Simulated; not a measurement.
**RbLiBr2: a single-point run**

Wanted: a converged single-point run for RbLiBr2, and a check of what comes out. The structure is shown as the input types it. The cell is built on a prototype (ordering on rocksalt) and needn't be the phase found in nature.

Program: an electronic-structure code. Level of theory: density functional or hybrid calculation with the settings of its input, plane waves (as first typed). These are calculated values, not measurements.

4 further runs of the same task are left out: 1 for a known fault of the program, 3 that didn't finish.

### 1 The starting structure

The structure is tetragonal, space group P4/mmm (No. 123). The conventional cell has a = 4.580 Å, b = 4.580 Å, c = 6.464 Å, α = 90.00°, β = 90.00°, γ = 90.00°. Around Li (site symmetry 4/mmm) lie 6 Br at 3.23 to 3.24 Å. Br (site symmetry 4/mmm) is surrounded by 2 Li at 3.23 Å and 4 Rb at 3.24 Å. Rb (site symmetry 4/mmm) is surrounded by 6 Br at 3.23 to 3.24 Å. Around Br (site symmetry 4/mmm) lie 2 Rb at 3.23 Å and 4 Li at 3.24 Å.

Coordinates:

```xyz
4
Lattice="4.5804 0.0000 0.0000 0.0000 4.5804 0.0000 0.0000 0.0000 6.4637" Properties=species:S:1:pos:R:3 pbc="T T T"
Li    0.0000    0.0000    0.0000
Br    0.0000    0.0000    3.2319
Rb    2.2902    2.2902    3.2319
Br    2.2902    2.2902    0.0000
```

### 2 The calculation

input.yaml

```yaml
crystal:
  lattice:
    - [4.5804190804, 0.0, 0.0]
    - [0.0, 4.5804190804, 0.0]
    - [0.0, 0.0, 6.4637280535]
  atoms:
    - { symbol: Li, position: [0.0, 0.0, 0.0] }
    - { symbol: Br, position: [0.0, 0.0, 0.5] }
    - { symbol: Rb, position: [0.5, 0.5, 0.5] }
    - { symbol: Br, position: [0.5, 0.5, 0.0] }
kpoints:
  mp_grid: { grid: [4, 4, 4] }
hamiltonian:
  xc: pbe
scf:
  occupations: { method: fixed }
  n_extra_bands: 5
  max_iter: 80
output:
  forces: true
  stress: true
  eigenvalues: true
basis:
  ecutwfc: 40
```

The run is started by

```console
$ dft run input.yaml --threads 4 --pin off --max-ram 3686MiB --backend cpu --events-out ev --progress --plain --runs-dir out
```

What happens when this is run?

The program finished normally, with warnings (cutoff below recommended). Its log warns: «basis.ecutwfc = 40 eV is below the records' recommended 420 eV ...»

Look at the input: basis.ecutwfc is 40. With so few plane waves the basis is incomplete by a wide margin. The potentials' recommended cutoff is 420 eV.

Run again and compare: delete basis.ecutwfc (the default then holds).

Of two timed runs behind this (inputs of 4 atoms), the shorter took 0.22 s of wall time and the longer 0.64 s, on 4 threads (processor not recorded). Among them: PBE single point, 0.64 s. The program was a development build.
